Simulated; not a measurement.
**As4 (arsenic tetramer) at wB97M-V/cc-pVDZ**

Aim: the electronic atomisation energy of As4 (arsenic tetramer) at wB97M-V/cc-pVDZ, from 2 runs. 

The results are computed with an electronic-structure code.

24 further runs of the same task are left out: 7 that didn't finish, 17 set aside as unsound or not needed. Runs told in other sessions of the task aren't counted.

### 1 The system as given

As4: 4 atoms, total charge 0, spin state singlet. SMILES: `[As]12[As]3[As]1[As]23`. Geometry: relaxed at PBE0-D4/def2-TZVP.

Bond lengths: As1–As2 2.424 Å, As1–As3 2.424 Å, As2–As3 2.424 Å, As1–As4 2.424 Å, As2–As4 2.424 Å, As3–As4 2.424 Å. Some angles: As1–As2–As3 60.0°, As1–As2–As4 60.0°, As3–As2–As4 60.0°, As2–As1–As3 60.0°, As2–As1–As4 60.0°, As3–As1–As4 60.0°, As1–As3–As2 60.0°, As1–As3–As4 60.0°, As2–As3–As4 60.0°, As1–As4–As2 60.0°.

### 2 A single-point energy at wB97M-V/cc-pVDZ

Contents of in.yaml:

```yaml
crystal:
  periodic: [false, false, false]
  atoms:
    - {symbol: As, position_ang: [0.408230, -1.037610, 0.980150]}
    - {symbol: As, position_ang: [-0.244980, 1.281220, 0.708840]}
    - {symbol: As, position_ang: [-1.243230, -0.430680, -0.687660]}
    - {symbol: As, position_ang: [1.079970, 0.187070, -1.001320]}
basis:
  gaussian:
    orbitals: cc-pVDZ
hamiltonian:
  xc: {name: wB97M-V}
accuracy: high
output:
  orbitals: {seedname: orbitals}
```

Run with:

```bash
$ dft run in.yaml --threads 1 --pin off --max-ram 3480MiB --events-out events.jsonl --progress --plain --runs-dir runs
```

The program printed:

```text
Warning: RAYON_NUM_THREADS=1 ignored (pool sized by the plan → 1); use --threads N
Functional definition: wB97M-V
  name "wB97M-V"
  parameter omega = 0.3/bohr
  parameter cx = 0.15
  parameter cx01 = 1.007
  parameter cx10 = 0.259
  parameter css00 = 0.443
  parameter css04 = -1.437
  parameter css10 = -4.535
  parameter css20 = -3.390
  parameter css43 = 4.278
  parameter cos00 = 1.000
  parameter cos10 = 1.358
  parameter cos20 = 2.924
  parameter cos21 = -8.812
  parameter cos60 = -1.390
  parameter cos61 = 9.142
  parameter b = 6.0
  parameter c = 0.01
  gx(w, u) = 1 - cx + cx01*u + cx10*w
  gss(w, u) = css00 + css04*u^4 + css10*w + css20*w^2 + css43*w^4*u^3
  gos(w, u) = cos00 + cos10*w + (cos20 + cos21*u)*w^2 + (cos60 + cos61*u)*w^6
  exchange = spin_sum(e_x_unif_sr(omega)*gx(b97_w, b97_u_x)) + cx*exact_x_sr(omega) + exact_x_lr(omega)
  correlation = spin_sum(e_c_pw_mod_same_spin*gss(b97_w, b97_u_same))
      + integral(e_c_pw_mod_opposite_spin*gos(b97_w_opposite, b97_u_opposite)) + vv10(b, c)
2312 factors; integrals over basis functions are off by at most 4.5e-9 eV
366 factors; integrals over basis functions are off by at most 1.7e-9 eV
mean field evaluation 1: about -243351.3312 eV, gradient 7.4e0 eV
mean field evaluation 2: about -243351.5139 eV, gradient 4.7e0 eV
mean field evaluation 4: about -243351.5906 eV, gradient 1.8e-1 eV
mean field evaluation 8: about -243351.6790 eV, gradient 1.0e-2 eV
mean field evaluation 16: about -243351.6790 eV, gradient 3.9e-7 eV
mean field -243351.67903337 eV, -8943.0092547837 hartree, gradient 3.2e-8 eV, S^2 0.000000; 0 other end points of the search recorded, 0 dependent functions left out
reference -243351.67903641 eV, -8943.0092548955 hartree; 66, 66 occupied and 42, 42 virtual orbitals, 2312 factors
Total energy: -243351.67903641 eV, -8943.0092548955 hartree
```

Run time: 50 s. Hardware: 1 thread of Intel Xeon Platinum 8559C (Emerald Rapids), shared host; peak memory 0.98 GiB.

### 3 The As atom at the same level

Contents of input.yaml:

```yaml
crystal:
  periodic: [false, false, false]
  atoms:
    - {symbol: As, position_ang: [0.000000, 0.000000, 0.000000]}
basis:
  gaussian: {orbitals: cc-pVDZ}
magnetization: {spin_polarized: true, initial_magnetization: 3}
hamiltonian: {xc: {name: wB97M-V}}
accuracy: high
```

Run with:

```bash
$ dft run input.yaml --threads 1 --pin off --max-ram 3480MiB --events-out events.jsonl --progress --plain --runs-dir runs
```

The program printed:

```text
Warning: RAYON_NUM_THREADS=1 ignored (pool sized by the plan → 1); use --threads N
Functional definition: wB97M-V
  name "wB97M-V"
  parameter omega = 0.3/bohr
  parameter cx = 0.15
  parameter cx01 = 1.007
  parameter cx10 = 0.259
  parameter css00 = 0.443
  parameter css04 = -1.437
  parameter css10 = -4.535
  parameter css20 = -3.390
  parameter css43 = 4.278
  parameter cos00 = 1.000
  parameter cos10 = 1.358
  parameter cos20 = 2.924
  parameter cos21 = -8.812
  parameter cos60 = -1.390
  parameter cos61 = 9.142
  parameter b = 6.0
  parameter c = 0.01
  gx(w, u) = 1 - cx + cx01*u + cx10*w
  gss(w, u) = css00 + css04*u^4 + css10*w + css20*w^2 + css43*w^4*u^3
  gos(w, u) = cos00 + cos10*w + (cos20 + cos21*u)*w^2 + (cos60 + cos61*u)*w^6
  exchange = spin_sum(e_x_unif_sr(omega)*gx(b97_w, b97_u_x)) + cx*exact_x_sr(omega) + exact_x_lr(omega)
  correlation = spin_sum(e_c_pw_mod_same_spin*gss(b97_w, b97_u_same))
      + integral(e_c_pw_mod_opposite_spin*gos(b97_w_opposite, b97_u_opposite)) + vv10(b, c)
260 factors; integrals over basis functions are off by at most 4.5e-9 eV
80 factors; integrals over basis functions are off by at most 4.4e-10 eV
mean field evaluation 1: about -60835.4473 eV, gradient 1.4e0 eV
mean field evaluation 2: about -60835.4647 eV, gradient 3.4e-1 eV
mean field evaluation 4: about -60835.4703 eV, gradient 8.4e-2 eV
mean field evaluation 8: about -60835.4703 eV, gradient 5.5e-5 eV
mean field -60835.47034864 eV, -2235.6622995498 hartree, gradient 1.2e-8 eV, S^2 3.750359; 0 other end points of the search recorded, 0 dependent functions left out
reference -60835.47035053 eV, -2235.6622996190 hartree; 18, 15 occupied and 9, 12 virtual orbitals, 260 factors
Total energy: -60835.47035053 eV, -2235.6622996190 hartree
```

It took 3.3 s on 1 thread of Intel Xeon Platinum 8559C (Emerald Rapids), shared host; peak memory 0.28 GiB.

### 4 Summary of results

Level: wB97M-V/cc-pVDZ.

| quantity | value |
| --- | --- |
| molecule: total energy | -8943.00925 Eh |
| molecule: HOMO energy | -8.84 eV |
| molecule: LUMO energy | 0.92 eV |
| molecule: HOMO–LUMO gap | 9.76 eV |
| As atom: total energy | -2235.66230 Eh |
| As atom: ⟨S²⟩ | 3.750 |
| electronic atomisation energy | 9.798 eV |

**Reading.** Taking the molecule apart into free atoms costs 9.80 eV (945 kJ/mol), before zero-point energy and without spin-orbit coupling.
